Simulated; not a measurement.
# ReB2: a trial structure relaxed, part 3 of 4

Aim: relax ReB2 from this start, Fe2P type (P-62m, No. 189), and see where it ends.

DFT PBE, scalar-relativistic, plane waves, PAW. Earlier steps stand in the parts before.

## 4. Full relaxation

input.yaml reads:

```yaml
crystal:
  lattice:
    - [5.9344311024, 0.0, 0.0]
    - [-2.9672155512, 5.1393680917, 0.0]
    - [0.0, 0.0, 2.9834559627]
  atoms:
    - { symbol: Re, position: [0.3333333333, 0.6666666667, 0.0] }
    - { symbol: Re, position: [0.6666666667, 0.3333333333, 0.0] }
    - { symbol: Re, position: [0.0, 0.0, 0.5] }
    - { symbol: B, position: [0.2710213446, 0.0, 0.0] }
    - { symbol: B, position: [0.7289786554, 0.7289786554, 0.0] }
    - { symbol: B, position: [0.0, 0.2710213446, 0.0] }
    - { symbol: B, position: [0.3965239201, 0.0, 0.5] }
    - { symbol: B, position: [0.6034760799, 0.6034760799, 0.5] }
    - { symbol: B, position: [0.0, 0.3965239201, 0.5] }
basis:
  ecutwfc: 420
kpoints:
  mp_grid: { grid: [6, 6, 12] }
hamiltonian:
  xc: pbe
scf:
  occupations: { method: gaussian, width: 0.1 }
output:
  forces: true
  stress: true
  eigenvalues: true
relax:
  adjacent_minimum: "off"
  f_tol: 0.01
  max_steps: 80
  cell: { stress_tol: 0.05 }
```

Launch:

```
dft run input.yaml --threads 1 --pin off --max-ram 2560MiB --backend cpu --events-out ev --progress --plain --runs-dir out
```

Standard output:

```text
Warning: RAYON_NUM_THREADS=1 ignored (pool sized by the plan → 1); use --threads N
Engine: dft, x86_64-unknown-linux-gnu
Pseudopotentials: kind: paw
Pseudopotential: Re, paw, valence charge 15, recommended cutoff 420 eV (normal), Re.paw
Pseudopotential: B, paw, valence charge 3, recommended cutoff 420 eV (normal), B.paw
Functional definition: PBE
  parameter kappa = 0.804
  parameter beta = 0.06672455060314922
  exchange = pbe_x(kappa = kappa, mu = beta*pi^2/3)
  correlation = pbe_c(beta = beta)
Crystal: 9 atoms, lattice volume = 90.993 Å³
Basis set: ecut = 420 eV, 1725 PW (Γ), exchange–correlation on 80×80×40 points (8 copies of the dense FFT grid, shifted against one another)
Bands: 41, of which v1, the nominal top of the filled ones, is band 32 counted from 1 (31 counted from 0)
Symmetry: 12 space group operations
Space group: P-62m (ITA 189), of the structure as read, at distance tolerance 4.5e-5 Å
k-points: 49 of 432 (time reversal used)
Non-local potential: Re, projectors of the file, l = 0: 3, l = 1: 2, l = 2: 2, l = 3: 1
Non-local potential: B, projectors of the file, l = 0: 2, l = 1: 2, l = 2: 1
PAW form: soft (Blöchl's): semilocal exchange-correlation on the pseudo side does not see the compensation charge
PAW one-centre angular grid: Re, 590 points (default); XC on 64 Gauss nodes
PAW one-centre angular grid: B, 110 points (default); XC on 64 Gauss nodes
Initial density: superposition of atomic densities (neutral atoms: chi_scale 0, normalization atom), corrected by the library's trained network
Initial wavefunctions: pseudopotential atomic-orbital guess
Functional: x = pbe(κ = 0.804, μ = 0.2195149727645171), c = pbe(β = 0.06672455060314922)
SCF iter   1: F=—  HF=-33538.913471 eV  |F-HF|=—  |Δ(HF+E_count)|=         —  Δρ=1.47e-2  dr2=5.03e-1  ethr=1.77e-3  ⟨swp⟩=6.0  Hψ=7930  notcnv=0  defer=1
preconditioner: auto → Kerker (q_TF=auto, 2.566 Å⁻¹)  [metal: Δε(μ)=0.032 eV  Ē_g=8.080 eV  σ=0.100 eV  W_gap=0.18  n_scr=32 (ndim 8)  ℏωp=24.3 eV  f_vac=0.000  D(μ)=2.27/eV (n_scr^D=14)]
SCF iter   2: F=—  HF=-33538.878467 eV  |F-HF|=—  |Δ(HF+E_count)|=   3.50e-2  Δρ=7.82e-3  dr2=1.68e-1  ethr=7.99e-4  ⟨swp⟩=1.0  Hψ=2401  notcnv=0  defer=2
SCF iter   3: F=—  HF=-33538.862152 eV  |F-HF|=—  |Δ(HF+E_count)|=   1.63e-2  Δρ=1.22e-3  dr2=3.08e-3  ethr=2.66e-4  ⟨swp⟩=1.2  Hψ=1930  notcnv=0  defer=2
SCF iter   4: F=—  HF=-33538.861511 eV  |F-HF|=—  |Δ(HF+E_count)|=   6.41e-4  Δρ=2.41e-4  dr2=1.25e-4  ethr=4.89e-6  ⟨swp⟩=2.0  Hψ=2704  notcnv=0  defer=2
SCF iter   5: F=—  HF=-33538.861503 eV  |F-HF|=—  |Δ(HF+E_count)|=   8.13e-6  Δρ=6.30e-5  dr2=3.58e-6  ethr=1.98e-7  ⟨swp⟩=1.6  Hψ=2090  notcnv=0  defer=2
SCF iter   6: F=—  HF=-33538.861602 eV  |F-HF|=—  |Δ(HF+E_count)|=   9.89e-5  Δρ=1.02e-5  dr2=8.60e-8  ethr=1.59e-10  ⟨swp⟩=8.8  Hψ=9918  notcnv=0
SCF iter   7: F=-33538.861602 eV  HF=-33538.861602 eV  |F-HF|=4.80e-10  |Δ(HF+E_count)|=   1.13e-8  Δρ=1.71e-6  dr2=2.17e-9  ethr=1.37e-10  ⟨swp⟩=2.8  Hψ=6528  notcnv=0
SCF 1 converged in 7 iterations: F = -33538.861602 eV  dr2 = 2.17e-9
relax step   1: F+E_penalty+E_count = -33538.86160203 eV  Δ(F+E_penalty+E_count) = +0.000e0 eV  max|allowed force component| = 1.195e-1 eV/Å  Δτ_max = 0.0000 Å  P = +0.045 GPa  Ω = 90.993 Å³  (7 SCF iters, dr2 threshold 1.00e-7 eV, accepted)
Crystal: 9 atoms, lattice volume = 90.941 Å³
Initial density: handed on by an earlier stage of this run
Initial wavefunctions: those handed on with the density
iter 1 solved again at ethr=6.55e-7 eV; its pass at ethr=3.10e-3 eV (dr2=4.13e-4 eV) is discarded
SCF iter   1: F=—  HF=-33538.862460 eV  |F-HF|=—  |Δ(HF+E_count)|=         —  Δρ=4.22e-4  dr2=4.13e-4  ethr=6.55e-7  ⟨swp⟩=1.4  Hψ=7341  notcnv=0
preconditioner: auto → Kerker (q_TF=auto, 2.566 Å⁻¹)  [metal: Δε(μ)=0.015 eV  Ē_g=8.071 eV  σ=0.100 eV  W_gap=0.09  n_scr=32 (ndim 8)  ℏωp=24.3 eV  f_vac=0.000  D(μ)=2.48/eV (n_scr^D=14)]
SCF iter   2: F=—  HF=-33538.862510 eV  |F-HF|=—  |Δ(HF+E_count)|=   5.05e-5  Δρ=2.60e-4  dr2=1.69e-4  ethr=6.55e-7  ⟨swp⟩=1.0  Hψ=2009  notcnv=0
SCF iter   3: F=—  HF=-33538.862481 eV  |F-HF|=—  |Δ(HF+E_count)|=   2.92e-5  Δρ=3.04e-5  dr2=1.64e-6  ethr=2.68e-7  ⟨swp⟩=2.4  Hψ=2712  notcnv=0
iter 4 did not close the SCF: its close was put off for the readings that it lacked (scf_convergence_deferred on its scf_iter line)
SCF iter   4: F=-33538.862481 eV  HF=-33538.862481 eV  |F-HF|=5.67e-8  |Δ(HF+E_count)|=   2.99e-7  Δρ=7.11e-6  dr2=8.28e-8  ethr=2.61e-9  ⟨swp⟩=2.2  Hψ=2825  notcnv=0
iter 5 did not close the SCF: its close was put off for the readings that it lacked (scf_convergence_deferred on its scf_iter line)
SCF iter   5: F=-33538.862481 eV  HF=-33538.862481 eV  |F-HF|=1.01e-9  |Δ(HF+E_count)|=   1.30e-8  Δρ=1.38e-6  dr2=2.26e-9  ethr=1.31e-10  ⟨swp⟩=2.3  Hψ=3143  notcnv=0
SCF iter   6: F=-33538.862481 eV  HF=-33538.862481 eV  |F-HF|=2.18e-11  |Δ(HF+E_count)|=  1.82e-10  Δρ=3.27e-7  dr2=1.03e-10  ethr=3.58e-12  ⟨swp⟩=1.9  Hψ=6019  notcnv=0
SCF 2 converged in 6 iterations: F = -33538.862481 eV  dr2 = 1.03e-10
relax step   2: F+E_penalty+E_count = -33538.86248064 eV  Δ(F+E_penalty+E_count) = -8.786e-4 eV  max|allowed force component| = 4.376e-2 eV/Å  Δτ_max = 0.0035 Å  P = +0.128 GPa  Ω = 90.941 Å³  energy of the carried Pulay correction = +7.750e-5 eV  (6 SCF iters, dr2 threshold 8.93e-7 eV, accepted)
Crystal: 9 atoms, lattice volume = 90.958 Å³
iter 1 solved again at ethr=3.67e-7 eV; its pass at ethr=3.10e-3 eV (dr2=2.31e-4 eV) is discarded
SCF iter   1: F=—  HF=-33538.862712 eV  |F-HF|=—  |Δ(HF+E_count)|=         —  Δρ=4.20e-4  dr2=2.35e-4  ethr=3.67e-7  ⟨swp⟩=1.7  Hψ=7396  notcnv=0
preconditioner: auto → Kerker (q_TF=auto, 2.566 Å⁻¹)  [metal: Δε(μ)=0.018 eV  Ē_g=8.067 eV  σ=0.100 eV  W_gap=0.10  n_scr=32 (ndim 8)  ℏωp=24.3 eV  f_vac=0.000  D(μ)=2.48/eV (n_scr^D=14)]
SCF iter   2: F=—  HF=-33538.862667 eV  |F-HF|=—  |Δ(HF+E_count)|=   4.50e-5  Δρ=2.46e-4  dr2=8.33e-5  ethr=3.67e-7  ⟨swp⟩=1.0  Hψ=2009  notcnv=0
SCF iter   3: F=—  HF=-33538.862736 eV  |F-HF|=—  |Δ(HF+E_count)|=   6.88e-5  Δρ=2.37e-5  dr2=6.72e-7  ethr=1.32e-7  ⟨swp⟩=2.0  Hψ=2910  notcnv=0
iter 4 did not close the SCF: its close was put off for the readings that it lacked (scf_convergence_deferred on its scf_iter line)
SCF iter   4: F=-33538.862736 eV  HF=-33538.862736 eV  |F-HF|=3.49e-10  |Δ(HF+E_count)|=   1.46e-7  Δρ=6.37e-6  dr2=3.49e-8  ethr=1.07e-9  ⟨swp⟩=2.0  Hψ=2956  notcnv=0
iter 5 did not close the SCF: its close was put off for the readings that it lacked (scf_convergence_deferred on its scf_iter line)
SCF iter   5: F=-33538.862736 eV  HF=-33538.862736 eV  |F-HF|=5.09e-11  |Δ(HF+E_count)|=   3.81e-9  Δρ=1.38e-6  dr2=2.35e-9  ethr=5.55e-11  ⟨swp⟩=2.1  Hψ=3049  notcnv=0
SCF iter   6: F=-33538.862736 eV  HF=-33538.862736 eV  |F-HF|=0.00e0  |Δ(HF+E_count)|=  4.00e-10  Δρ=3.24e-7  dr2=1.04e-10  ethr=3.73e-12  ⟨swp⟩=2.7  Hψ=6124  notcnv=0
SCF 3 converged in 6 iterations: F = -33538.862736 eV  dr2 = 1.04e-10
relax step   3: F+E_penalty+E_count = -33538.86273559 eV  Δ(F+E_penalty+E_count) = -2.549e-4 eV  max|allowed force component| = 7.707e-3 eV/Å  Δτ_max = 0.0024 Å  P = -0.026 GPa  Ω = 90.958 Å³  energy of the carried Pulay correction = +5.216e-5 eV  (6 SCF iters, dr2 threshold 1.20e-7 eV, accepted)
Crystal: 9 atoms, lattice volume = 90.939 Å³
iter 1 solved again at ethr=3.33e-8 eV; its pass at ethr=3.10e-3 eV (dr2=2.10e-5 eV) is discarded
SCF iter   1: F=—  HF=-33538.862700 eV  |F-HF|=—  |Δ(HF+E_count)|=         —  Δρ=1.29e-4  dr2=2.24e-5  ethr=3.33e-8  ⟨swp⟩=2.6  Hψ=8844  notcnv=0
preconditioner: auto → Kerker (q_TF=auto, 2.566 Å⁻¹)  [metal: Δε(μ)=0.019 eV  Ē_g=8.069 eV  σ=0.100 eV  W_gap=0.11  n_scr=32 (ndim 8)  ℏωp=24.3 eV  f_vac=0.000  D(μ)=2.49/eV (n_scr^D=14)]
SCF iter   2: F=—  HF=-33538.862786 eV  |F-HF|=—  |Δ(HF+E_count)|=   8.56e-5  Δρ=7.34e-5  dr2=7.47e-6  ethr=3.33e-8  ⟨swp⟩=1.0  Hψ=2009  notcnv=0
SCF iter   3: F=—  HF=-33538.862784 eV  |F-HF|=—  |Δ(HF+E_count)|=   2.08e-6  Δρ=9.24e-6  dr2=1.45e-7  ethr=1.19e-8  ⟨swp⟩=2.5  Hψ=2845  notcnv=0
iter 4 did not close the SCF: its close was put off for the readings that it lacked (scf_convergence_deferred on its scf_iter line)
SCF iter   4: F=-33538.862783 eV  HF=-33538.862783 eV  |F-HF|=2.22e-9  |Δ(HF+E_count)|=   4.20e-8  Δρ=2.45e-6  dr2=5.23e-9  ethr=2.30e-10  ⟨swp⟩=2.0  Hψ=2727  notcnv=0
iter 5 did not close the SCF: its close was put off for the readings that it lacked (scf_convergence_deferred on its scf_iter line)
SCF iter   5: F=-33538.862783 eV  HF=-33538.862783 eV  |F-HF|=1.38e-10  |Δ(HF+E_count)|=  4.58e-10  Δρ=3.59e-7  dr2=2.55e-10  ethr=8.29e-12  ⟨swp⟩=2.0  Hψ=2847  notcnv=0
SCF iter   6: F=-33538.862783 eV  HF=-33538.862783 eV  |F-HF|=7.28e-12  |Δ(HF+E_count)|=    0.00e0  Δρ=9.85e-8  dr2=1.19e-11  ethr=1.00e-12  ⟨swp⟩=2.0  Hψ=4999  notcnv=0
SCF 4 converged in 6 iterations: F = -33538.862783 eV  dr2 = 1.19e-11
relax step   4: F+E_penalty+E_count = -33538.86278350 eV  Δ(F+E_penalty+E_count) = -4.791e-5 eV  max|allowed force component| = 2.067e-3 eV/Å  Δτ_max = 0.0011 Å  P = +0.034 GPa  Ω = 90.939 Å³  energy of the carried Pulay correction = +8.089e-5 eV  (6 SCF iters, dr2 threshold 3.04e-8 eV, accepted)
Crystal: 9 atoms, lattice volume = 90.949 Å³
iter 1 solved again at ethr=3.96e-9 eV; its pass at ethr=3.10e-3 eV (dr2=2.50e-6 eV) is discarded
SCF iter   1: F=—  HF=-33538.862683 eV  |F-HF|=—  |Δ(HF+E_count)|=         —  Δρ=4.22e-5  dr2=2.56e-6  ethr=3.96e-9  ⟨swp⟩=2.0  Hψ=8751  notcnv=0
preconditioner: auto → Kerker (q_TF=auto, 2.566 Å⁻¹)  [metal: Δε(μ)=0.019 eV  Ē_g=8.068 eV  σ=0.100 eV  W_gap=0.11  n_scr=32 (ndim 8)  ℏωp=24.3 eV  f_vac=0.000  D(μ)=2.49/eV (n_scr^D=14)]
SCF iter   2: F=—  HF=-33538.862771 eV  |F-HF|=—  |Δ(HF+E_count)|=   8.87e-5  Δρ=2.31e-5  dr2=8.16e-7  ethr=3.96e-9  ⟨swp⟩=1.0  Hψ=2009  notcnv=0
SCF iter   3: F=—  HF=-33538.862771 eV  |F-HF|=—  |Δ(HF+E_count)|=   2.05e-7  Δρ=3.62e-6  dr2=2.67e-8  ethr=1.30e-9  ⟨swp⟩=2.6  Hψ=2762  notcnv=0
iter 4 did not close the SCF: its close was put off for the readings that it lacked (scf_convergence_deferred on its scf_iter line)
SCF iter   4: F=-33538.862771 eV  HF=-33538.862771 eV  |F-HF|=6.77e-10  |Δ(HF+E_count)|=   7.47e-9  Δρ=1.09e-6  dr2=1.28e-9  ethr=4.24e-11  ⟨swp⟩=2.1  Hψ=2784  notcnv=0
iter 5 did not close the SCF: its close was put off for the readings that it lacked (scf_convergence_deferred on its scf_iter line)
SCF iter   5: F=-33538.862771 eV  HF=-33538.862771 eV  |F-HF|=7.28e-12  |Δ(HF+E_count)|=  1.38e-10  Δρ=1.75e-7  dr2=3.71e-11  ethr=2.03e-12  ⟨swp⟩=2.0  Hψ=2658  notcnv=0
SCF iter   6: F=-33538.862771 eV  HF=-33538.862771 eV  |F-HF|=7.28e-12  |Δ(HF+E_count)|=  1.46e-11  Δρ=3.47e-8  dr2=1.55e-12  ethr=1.00e-12  ⟨swp⟩=1.5  Hψ=4492  notcnv=0
SCF 5 converged in 6 iterations: F = -33538.862771 eV  dr2 = 1.55e-12
relax step   5: F+E_penalty+E_count = -33538.86277113 eV  Δ(F+E_penalty+E_count) = +1.236e-5 eV  max|allowed force component| = 1.988e-4 eV/Å  Δτ_max = 0.0001 Å  P = -0.002 GPa  Ω = 90.949 Å³  energy of the carried Pulay correction = +6.534e-5 eV  (6 SCF iters, dr2 threshold 1.68e-8 eV, accepted)
Initial wavefunctions: pseudopotential atomic-orbital guess (no wavefunctions were taken with the density)
iter 1 solved again at ethr=1.35e-8 eV; its pass at ethr=3.10e-3 eV (dr2=8.50e-6 eV) is discarded
SCF iter   1: F=—  HF=-33538.862620 eV  |F-HF|=—  |Δ(HF+E_count)|=         —  Δρ=1.67e-6  dr2=3.67e-10  ethr=1.35e-8  ⟨swp⟩=3.3  Hψ=13615  notcnv=0
eigensolver tolerance schedule: the retry pair's looser diagonalisation over-reported the residual by 23170.19 of it (diagonalisation noise at 0.11 of the residual, at the tolerance the schedule requests for it); recorded, not acted on — ethr = c·dr2/N_el stays at c = 1.0e-1
SCF iter   2: F=—  HF=-33538.862717 eV  |F-HF|=—  |Δ(HF+E_count)|=   9.69e-5  Δρ=8.96e-7  dr2=1.15e-10  ethr=1.00e-12  ⟨swp⟩=3.2  Hψ=4643  notcnv=0
iter 3 did not close the SCF: its close was put off for the readings that it lacked (scf_convergence_deferred on its scf_iter line)
SCF iter   3: F=-33538.862717 eV  HF=-33538.862717 eV  |F-HF|=3.64e-11  |Δ(HF+E_count)|=  1.16e-10  Δρ=3.81e-7  dr2=1.90e-11  ethr=1.00e-12  ⟨swp⟩=1.0  Hψ=2009  notcnv=0
iter 4 did not close the SCF: its close was put off for the readings that it lacked (scf_convergence_deferred on its scf_iter line)
SCF iter   4: F=-33538.862717 eV  HF=-33538.862717 eV  |F-HF|=1.46e-11  |Δ(HF+E_count)|=  5.09e-11  Δρ=2.33e-8  dr2=1.94e-13  ethr=1.00e-12  ⟨swp⟩=1.0  Hψ=2009  notcnv=0
iter 5 did not close the SCF: its close was put off for the readings that it lacked (scf_convergence_deferred on its scf_iter line)
SCF iter   5: F=-33538.862717 eV  HF=-33538.862717 eV  |F-HF|=1.46e-11  |Δ(HF+E_count)|=  1.46e-11  Δρ=6.30e-9  dr2=2.23e-14  ethr=1.00e-12  ⟨swp⟩=1.0  Hψ=2009  notcnv=0
iter 6 did not close the SCF: its close was put off for the readings that it lacked (scf_convergence_deferred on its scf_iter line)
SCF iter   6: F=-33538.862717 eV  HF=-33538.862717 eV  |F-HF|=0.00e0  |Δ(HF+E_count)|=  1.46e-11  Δρ=3.43e-9  dr2=4.37e-15  ethr=1.00e-12  ⟨swp⟩=1.0  Hψ=2009  notcnv=0
SCF iter   7: F=-33538.862717 eV  HF=-33538.862717 eV  |F-HF|=0.00e0  |Δ(HF+E_count)|=    0.00e0  Δρ=1.68e-9  dr2=1.09e-15  ethr=1.00e-12  ⟨swp⟩=1.9  Hψ=5031  notcnv=0
SCF 6 converged in 7 iterations: F = -33538.862717 eV  dr2 = 1.09e-15
relax step   6: F+E_penalty+E_count = -33538.86271686 eV  Δ(F+E_penalty+E_count) = +5.427e-5 eV  max|allowed force component| = 2.073e-4 eV/Å  Δτ_max = 0.0000 Å  P = -0.003 GPa  Ω = 90.949 Å³  stress off target by 1.05e-2 GPa  SCF on the basis re-selected at this cell (its energy is not comparable with the rows above)  (7 SCF iters)
basis re-selected at this cell: Δ(F+E_penalty+E_count) = +5.427e-5 eV, ΔP = -0.001 GPa vs the last step (what re-selecting the basis moved, of the pressure what is left beyond the Pulay correction that the steps carried, after the strain that the cell walked since its last selection, with what the two solves' SCF thresholds leave and, on support functions, any second-order correction that the steps lacked; it is no measure of the basis error at this ecutwfc). This SCF's stress stands 1.05e-2 GPa from its target on what of the cell is left free (relax.cell.stress_tol is 5.00e-2 GPa) and its largest allowed force component is 2.07e-4 eV/Å (relax.f_tol is 1.00e-2 eV/Å): within both
SCF converged after 7 iterations
Free energy (F): -33538.862717 eV
Harris-Foulkes:  -33538.862717 eV  (|F-HF|=0.00e0)
Internal energy: -33538.850275 eV  (E = F + TS)
E sigma→0 (E₀):  -33538.856496 eV
Entropy (-TS):   -0.012442 eV (-1.382 meV/atom)
Fermi energy:    16.579768 eV
--- Per-component energies (eV) ---
  E_band       = -411.098893
  E_kinetic    = 1920.193068
  E_local      = -3474.932318  (includes V_loc(G=0)·N_el)
  E_nonlocal   = 217.406638
  E_hartree    = 1257.106359
  E_xc         = -1404.850926
  E_vxc        = -1141.433610  (∫ρ·V_xc dr)
  E_paw        = -26449.356731  (= ΣΔE_a)
  E_vpaw       = -446.545154  (= ΣTr[D̂ρ^β])
  E_aug_tail   = -0.000234  (compensation charges beyond the density's cutoff)
  E_ewald      = -5604.416130
  E_smearing   = -0.012442  (= −TS)
  E_closure    = 0.000000  (closes the sum)
  Σ components = -33538.862717   (vs F -33538.862717, Δ=0.00e0)
--- Forces (eV/Å), atoms counted from 1 ---
  atom   1  Re     0.00000000    -0.00000000    -0.00000000
  atom   2  Re    -0.00000000     0.00000000    -0.00000000
  atom   3  Re    -0.00000000     0.00000000    -0.00000000
  atom   4  B      0.00007243     0.00000000     0.00000000
  atom   5  B     -0.00003622    -0.00006273     0.00000000
  atom   6  B     -0.00003622     0.00006273     0.00000000
  atom   7  B     -0.00020726     0.00000000     0.00000000
  atom   8  B      0.00010363     0.00017949     0.00000000
  atom   9  B      0.00010363    -0.00017949     0.00000000
  max |Σ_I F_I| component: 5.41e-16 eV/Å
--- Stress (GPa, compression-positive) ---
       -0.009385      -0.000000      -0.000000
       -0.000000      -0.009385      -0.000000
       -0.000000      -0.000000       0.010503
  P = ⅓ Tr σ = -0.0028 GPa (-0.028 kbar)
--- Band table (eV; the first three rows and the last of 49) ---
  k-point 0: bands = ["-64.0738", "-63.6384", "-63.6357", "-26.1287", "-26.1287", "-25.7630", "-25.6717", "-25.6717", "-25.6145", "-25.6145", "-25.3583", "-25.3480", "2.7419", "5.3488", "5.3488", "8.1843", "9.3155", "10.7200", "10.7200", "11.1349", "11.1349", "11.4601", "11.4601", "11.7892", "13.2430", "13.3273", "13.7639", "14.7756", "14.7756", "15.2519", "15.2519", "16.6656", "16.6656", "17.5261", "17.5261", "18.6978", "19.1824", "19.1824", "20.3684", "20.3684", "21.7588"]
  k-point 1: bands = ["-64.0729", "-63.6376", "-63.6348", "-26.1263", "-26.1263", "-25.7855", "-25.6694", "-25.6694", "-25.6124", "-25.6124", "-25.3790", "-25.3685", "2.8536", "5.3977", "5.3977", "8.3872", "9.5120", "10.5320", "10.5320", "11.1072", "11.1072", "11.5003", "11.5003", "11.7367", "12.3659", "13.8476", "14.3393", "14.6870", "14.6870", "14.8124", "14.8124", "16.4448", "16.4448", "17.7331", "17.7331", "18.7443", "19.5848", "19.5848", "20.5492", "20.5492", "21.8016"]
  k-point 2: bands = ["-64.0703", "-63.6351", "-63.6323", "-26.1197", "-26.1197", "-25.8465", "-25.6633", "-25.6633", "-25.6068", "-25.6068", "-25.4352", "-25.4242", "3.1802", "5.5446", "5.5446", "8.9746", "9.9949", "9.9949", "10.0802", "10.7847", "11.0513", "11.0513", "11.6306", "11.6306", "12.5645", "13.8530", "13.8530", "14.0823", "14.6709", "14.6709", "15.3467", "15.9885", "15.9885", "17.9901", "17.9901", "18.8665", "19.9122", "19.9122", "21.5324", "21.5324", "21.8881"]
  k-point 48: bands = ["-64.0598", "-63.6238", "-63.6238", "-26.0928", "-26.0928", "-26.0913", "-25.6537", "-25.6537", "-25.6425", "-25.6109", "-25.6109", "-25.5786", "6.3640", "6.5585", "6.5585", "7.1577", "7.1577", "7.3527", "10.5174", "10.5174", "11.5877", "11.5877", "11.6179", "12.0781", "12.2394", "14.1604", "14.1604", "14.2190", "14.2190", "14.3463", "17.0976", "17.4843", "17.4843", "17.8660", "17.8660", "18.2944", "19.7055", "19.7055", "20.4382", "21.3938", "22.6646"]
--- Relaxed structure (5 steps of the walk, 5 accepted, 1 SCFs on fresh bases) ---
  F+E_penalty+E_count = -33538.86271686 eV   max|allowed force component| = 2.073e-4 eV/Å   (the final SCF, on the basis selected at the relaxed cell)
  cell:  # Å, volume = 90.9491 Å³
    - [5.934069952338764, -4.256293552652081e-33, 4.643258585481261e-20]
    - [-2.967034976169382, 5.139055326559283, -2.3216292927407478e-20]
    - [2.3343362277122e-20, -6.813276741605384e-34, 2.982375976180898]
  atoms:
    - { symbol: Re, position: [0.33333333333333337, 0.6666666666666667, 4.400354501906116e-34] }
    - { symbol: Re, position: [0.6666666666666665, 0.33333333333333337, 3.912045199536573e-34] }
    - { symbol: Re, position: [-1.6039601625502832e-20, 1.465001459136213e-22, 0.49999999999999994] }
    - { symbol: B, position: [0.2702053348605453, 1.4650014591367127e-22, 3.003404188043246e-20] }
    - { symbol: B, position: [0.7297946651394547, 0.7297946651394547, -1.501702094021647e-20] }
    - { symbol: B, position: [6.734812326804278e-41, 0.2702053348605453, -1.5017020940216443e-20] }
    - { symbol: B, position: [0.3970862607741121, 1.4650014591362755e-22, 0.49999999999999994] }
    - { symbol: B, position: [0.6029137392258881, 0.6029137392258881, 0.49999999999999994] }
    - { symbol: B, position: [5.550918433817562e-17, 0.3970862607741122, 0.49999999999999994] }
```

Wall time 51 s (1 thread of Intel Xeon 6975P-C (Granite Rapids), shared host); peak memory 0.47 GiB.

Relaxation path:

| step | E - E(step 1) (eV/cell) | largest force component (eV/Å) | pressure (GPa) | volume (Å³) |
| --- | --- | --- | --- | --- |
| 1 | 0.0000 | 0.1195 | 0.04 | 90.99 |
| 2 | -0.0009 | 0.0438 | 0.13 | 90.94 |
| 3 | -0.0011 | 0.0077 | -0.03 | 90.96 |
| 4 | -0.0012 | 0.0021 | 0.03 | 90.94 |
| 5 | -0.0012 | 0.0002 | 0.00 | 90.95 |
| 6 | -0.0011 | 0.0002 | 0.00 | 90.95 |

Step 1 is the start. Step 6 repeats the geometry before it on a plane-wave basis chosen anew for that cell, so its energy need not be comparable with the rows above.

|  | before | after | change |
| --- | --- | --- | --- |
| a (Å) | 5.934 | 5.934 | 0.0 % |
| b (Å) | 5.934 | 5.934 | 0.0 % |
| c (Å) | 2.983 | 2.982 | 0.0 % |
| volume (Å³/atom) | 10.11 | 10.11 | 0.0 % |
| shortest distance (Å) | 1.667 | 1.670 | +0.2 % |
| space group (0.01 Å) | P-62m | P-62m | same |

The run keeps the 12 symmetry operations of the start, so it could not have lowered the symmetry.

(Continued in part 4 of 4.)
